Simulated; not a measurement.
# Ge4As: what a guessed cell relaxes into

Where does this trial cell of Ge4As go when cell and atoms are let free?

Computed with an electronic-structure code (DFT PBE, scalar-relativistic, plane waves, PAW, unless a step's input says otherwise).

**1. The starting structure**

Symmetry: Pm-3m, No. 221, cubic system. The conventional cell has a = 4.552 Å, b = 4.552 Å, c = 4.552 Å, α = 90.00°, β = 90.00°, γ = 90.00°. Around Ge (site symmetry m-3m) lie 6 Ge at 2.28 Å. Ge (site symmetry 4/mmm) has 10 Ge at 2.28 to 3.22 Å and 4 As at 3.22 Å as nearest neighbours. As (site symmetry m-3m) is surrounded by 12 Ge at 3.22 Å.

As a file:

```
CELL_PARAMETERS angstrom
4.55156 0.00000 0.00000
0.00000 4.55156 0.00000
0.00000 0.00000 4.55156
ATOMIC_POSITIONS crystal
Ge 0.50000 0.50000 0.50000
Ge 0.00000 0.50000 0.50000
Ge 0.50000 0.00000 0.50000
Ge 0.50000 0.50000 0.00000
As 0.00000 0.00000 0.00000
```

Recipe of the guess: species swapped into a database cell of Mn4N (Pm-3m, No. 221). Lengths come from tabulated atomic sizes and are only a guess.

**2. Probe: one point on a coarse mesh**

input.yaml

```yaml
crystal:
  lattice:
    - [4.55155634, 0.0, 0.0]
    - [0.0, 4.55155634, 0.0]
    - [0.0, 0.0, 4.55155634]
  atoms:
    - { symbol: Ge, position: [0.5, 0.5, 0.5] }
    - { symbol: Ge, position: [0.0, 0.5, 0.5] }
    - { symbol: Ge, position: [0.5, 0.0, 0.5] }
    - { symbol: Ge, position: [0.5, 0.5, 0.0] }
    - { symbol: As, position: [0.0, 0.0, 0.0] }
basis:
  ecutwfc: 420
kpoints:
  mp_grid: { grid: [4, 4, 4] }
hamiltonian:
  xc: pbe
scf:
  occupations: { method: gaussian, width: 0.1 }
  lower_state_search: "off"
output:
  forces: true
  stress: true
  eigenvalues: true
```

Command:

```sh
dft run input.yaml --threads 1 --pin off --max-ram 2560MiB --backend cpu --events-out ev --progress --plain --runs-dir out
```

Output, shortened:

```text
Warning: RAYON_NUM_THREADS=1 ignored (pool sized by the plan → 1); use --threads N
[...]
Pseudopotentials: kind: paw
Pseudopotential: Ge, paw, valence charge 14, recommended cutoff 420 eV (normal), Ge.paw
Pseudopotential: As, paw, valence charge 15, recommended cutoff 420 eV (normal), As.paw
Functional definition: PBE
[...]
Crystal: 5 atoms, lattice volume = 94.293 Å³
Basis set: ecut = 420 eV, 1839 PW (Γ), exchange–correlation on 64×64×64 points (8 copies of the dense FFT grid, shifted against one another)
Bands: 43, of which v1, the nominal top of the filled ones, is band 36 counted from 1 (35 counted from 0)
Symmetry: 48 space group operations
Space group: Pm-3m (ITA 221), of the structure as read, at distance tolerance 4.6e-5 Å
[...]
SCF converged after 7 iterations
Free energy (F): -22031.108189 eV
[...]
E sigma→0 (E₀):  -22031.103836 eV
Entropy (-TS):   -0.008706 eV (-1.741 meV/atom)
Fermi energy:    11.035869 eV
[...]
--- Forces (eV/Å), atoms counted from 1 ---
  atom   1  Ge     0.00000000     0.00000000     0.00000000
  atom   2  Ge     0.00000000     0.00000000     0.00000000
  atom   3  Ge     0.00000000    -0.00000000     0.00000000
  atom   4  Ge     0.00000000     0.00000000    -0.00000000
  atom   5  As    -0.00000000     0.00000000     0.00000000
[...]
--- Stress (GPa, compression-positive) ---
       21.719116      -0.000000       0.000000
        0.000000      21.719116       0.000000
        0.000000       0.000000      21.719116
  P = ⅓ Tr σ = 21.7191 GPa (217.191 kbar)
--- Band table (eV; the first three rows and the last of 10) ---
[...]
```

Wall time 2.4 s (1 thread of Intel Xeon Platinum 8259CL at 2.50GHz (Skylake/Cascade Lake), shared host); peak memory 0.41 GiB.

The probe gives pressure 21.7 GPa, largest force 0.00 eV/Å, gap on this mesh none (metal). A guess like this is first relaxed loosely on the coarse mesh.

(Part 1 of 3 ends here.)
